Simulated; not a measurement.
# One shape, several levels: SiF3 (trifluorosilyl)

We compute a comparison of 6 runs (UHF/STO-3G, U-revPBE/STO-3G, U-wB97M-V/STO-3G, UB2PLYP/STO-3G, UBHLYP/STO-3G, RPA@PBE/STO-3G) of SiF3 (trifluorosilyl). 

Program for the calculation: unnamed code.

45 further runs of the same task are left out: 7 that didn't finish, 38 set aside as unsound or not needed.

### Step 1. The molecule

SiF3 has 4 atoms, charge 0, and is taken as a doublet. SMILES: `F[Si](F)F`. The Si2–F1 distance was set to 3.180 Å, away from the relaxed value. At this shape a bond of the SMILES string is far longer than usual.

Bond lengths: Si2–F3 1.590 Å, Si2–F4 1.590 Å. Angles: F3–Si2–F4 104.5°.

### Step 2. The energy at UHF/STO-3G (run 1)

Input file input.yaml:

```yaml
crystal:
  periodic: [false, false, false]
  atoms:
    - {symbol: F, position_ang: [1.901017, -1.262008, 1.969198]}
    - {symbol: Si, position_ang: [-0.325240, 0.244050, 0.268860]}
    - {symbol: F, position_ang: [-0.962750, -0.889100, -0.646850]}
    - {symbol: F, position_ang: [0.500100, 1.154030, -0.741040]}
basis:
  gaussian:
    orbitals: STO-3G
magnetization:
  spin_polarized: true
  initial_magnetization: 1
hamiltonian:
  xc: hf
accuracy: high
```

Launch:

```console
$ dft run input.yaml --threads 1 --pin off --max-ram 2610MiB --events-out events.jsonl --progress --plain --runs-dir runs
```

What it wrote:

```text
Warning: RAYON_NUM_THREADS=1 ignored (pool sized by the plan → 1); use --threads N
Functional definition: HF
  name "HF"
  exchange = exact_x
  correlation = 0
415 factors; integrals over basis functions are off by at most 2.7e-8 eV
mean field evaluation 1: about -15759.0658 eV, gradient 1.8e1 eV
mean field evaluation 2: about -15759.1125 eV, gradient 1.8e1 eV
mean field evaluation 4: about -15761.9241 eV, gradient 5.8e0 eV
mean field evaluation 8: about -15773.4719 eV, gradient 1.6e0 eV
mean field evaluation 16: about -15773.5186 eV, gradient 4.0e-2 eV
mean field evaluation 32: about -15773.5297 eV, gradient 1.5e-2 eV
mean field evaluation 64: about -15773.5148 eV, gradient 3.9e-2 eV
mean field evaluation 96: about -15763.2918 eV, gradient 7.4e0 eV
mean field evaluation 128: about -15773.5168 eV, gradient 3.5e-2 eV
mean field evaluation 160: about -15769.4584 eV, gradient 4.2e0 eV
mean field evaluation 192: about -15766.2357 eV, gradient 3.1e0 eV
mean field -15773.53318220 eV, -579.6666527611 hartree, gradient 1.9e-8 eV, S^2 0.750016; 2 other end points of the search recorded, 0 dependent functions left out
reference -15773.53318220 eV, -579.6666527611 hartree; 21, 20 occupied and 3, 4 virtual orbitals, 415 factors
Total energy: -15773.53318220 eV, -579.6666527611 hartree
```

It took 0.38 s on 1 thread of AMD EPYC 9R45 (Zen 5), shared host.

### Step 3. The energy at U-revPBE/STO-3G (run 2)

Input file job.yaml:

```yaml
crystal:
  periodic: [false, false, false]
  atoms:
    - symbol: F
      position_ang: [1.901017, -1.262008, 1.969198]
    - symbol: Si
      position_ang: [-0.325240, 0.244050, 0.268860]
    - symbol: F
      position_ang: [-0.962750, -0.889100, -0.646850]
    - symbol: F
      position_ang: [0.500100, 1.154030, -0.741040]
basis:
  gaussian: {orbitals: STO-3G}
hamiltonian: {xc: {name: revPBE}}
magnetization: {spin_polarized: true, initial_magnetization: 1}
accuracy: high
```

Launch:

```console
$ dft run job.yaml --threads 1 --pin off --max-ram 2610MiB --events-out events.jsonl --progress --plain --runs-dir runs
```

What it wrote:

```text
Warning: RAYON_NUM_THREADS=1 ignored (pool sized by the plan → 1); use --threads N
Functional definition: revPBE
  name "revPBE"
  parameter kappa = 1.245
  parameter beta = 0.06672455060314922
  exchange = pbe_x(kappa = kappa, mu = beta*pi^2/3)
  correlation = pbe_c(beta = beta)
415 factors; integrals over basis functions are off by at most 2.7e-8 eV
mean field evaluation 1: about -15799.7642 eV, gradient 1.4e1 eV
mean field evaluation 2: about -15436.0609 eV, gradient 1.7e1 eV
mean field evaluation 4: about -15798.8709 eV, gradient 1.1e1 eV
mean field evaluation 8: about -15811.2027 eV, gradient 1.2e0 eV
mean field evaluation 16: about -15811.2334 eV, gradient 1.6e-5 eV
mean field evaluation 32: about -15811.1966 eV, gradient 4.2e-1 eV
mean field -15811.23343846 eV, -581.0521116246 hartree, gradient 7.6e-8 eV, S^2 0.750528; 6 other end points of the search recorded, 0 dependent functions left out
reference -15811.23344005 eV, -581.0521116827 hartree; 21, 20 occupied and 3, 4 virtual orbitals, 415 factors
Total energy: -15811.23344005 eV, -581.0521116827 hartree
```

Run time: 1.9 s. Hardware: 1 thread of AMD EPYC 9R45 (Zen 5), shared host.

Runs 3 to 5 aren't shown in full; the table further down has their settings and results.

### Step 4. A single-point energy at RPA@PBE/STO-3G (run 6)

Input file in.yaml:

```yaml
crystal:
  periodic: [false, false, false]
  atoms:
    - {symbol: F, position_ang: [1.901017, -1.262008, 1.969198]}
    - {symbol: Si, position_ang: [-0.325240, 0.244050, 0.268860]}
    - {symbol: F, position_ang: [-0.962750, -0.889100, -0.646850]}
    - {symbol: F, position_ang: [0.500100, 1.154030, -0.741040]}
basis:
  gaussian:
    orbitals: STO-3G
magnetization:
  spin_polarized: true
  initial_magnetization: 1
hamiltonian:
  xc: {name: PBE}
correlation:
  method: rpa
  frozen_orbitals: {F: 1, Si: 5}
accuracy: high
```

Launch:

```console
$ dft run in.yaml --threads 1 --pin off --max-ram 2610MiB --events-out events.jsonl --progress --plain --runs-dir runs
```

What it wrote:

```text
Warning: RAYON_NUM_THREADS=1 ignored (pool sized by the plan → 1); use --threads N
Functional definition: PBE
  name "PBE"
  parameter kappa = 0.804
[... 3 set-up lines as earlier in the session ...]
415 factors; integrals over basis functions are off by at most 2.7e-8 eV
mean field evaluation 1: about -15791.4245 eV, gradient 1.4e1 eV
mean field evaluation 2: about -15791.4104 eV, gradient 1.4e1 eV
mean field evaluation 4: about -15785.3355 eV, gradient 2.8e1 eV
mean field evaluation 8: about -15802.3462 eV, gradient 3.3e0 eV
mean field evaluation 16: about -15802.8924 eV, gradient 9.6e-6 eV
mean field evaluation 32: about -15802.8920 eV, gradient 3.4e-2 eV
mean field evaluation 64: about -15802.8924 eV, gradient 3.7e-2 eV
mean field -15802.89238075 eV, -580.7455834072 hartree, gradient 2.2e-8 eV, S^2 0.750535; 6 other end points of the search recorded, 0 dependent functions left out
8 core orbitals not correlated: weight in the atoms' cores, before any rotation towards them, 1.000 or more for the frozen orbitals, at most 0.000 for the correlated occupied ones
reference -15771.54686548 eV, -579.5936569680 hartree; 13, 12 occupied and 3, 4 virtual orbitals, 415 factors
Total energy: -15777.87998082 eV, -579.8263946640 hartree
```

Run time: 2.5 s. Hardware: 1 thread of AMD EPYC 9R45 (Zen 5), shared host.

### Step 5. The series

```
run             level  frozen core orbitals  energy (Eh)   ⟨S²⟩  wall time
  1        UHF/STO-3G                     –  -579.666653  0.750     0.38 s
  2   U-revPBE/STO-3G                     –  -581.052112  0.751      1.9 s
  3  U-wB97M-V/STO-3G                     –  -581.245784  0.750       64 s
  4    UB2PLYP/STO-3G                     8  -580.757266  0.750      4.5 s
  5     UBHLYP/STO-3G                     –  -581.146407  0.750      4.5 s
  6    RPA@PBE/STO-3G                     8  -579.826395  0.751      2.5 s
```

### Step 6. Results

| quantity | value |
| --- | --- |
| run 6: total energy | -579.82639 Eh |
| run 6: RPA correlation energy (valence) | -232.7 mEh |
| run 6: ⟨S²⟩ of the reference determinant | 0.751 |

Totals of different functionals can't be ranked against each other. In runs 1, 2, 3, 4, 5, 6 the basis is minimal, so the values are rough. All runs together took 78 s, the longest 64 s.
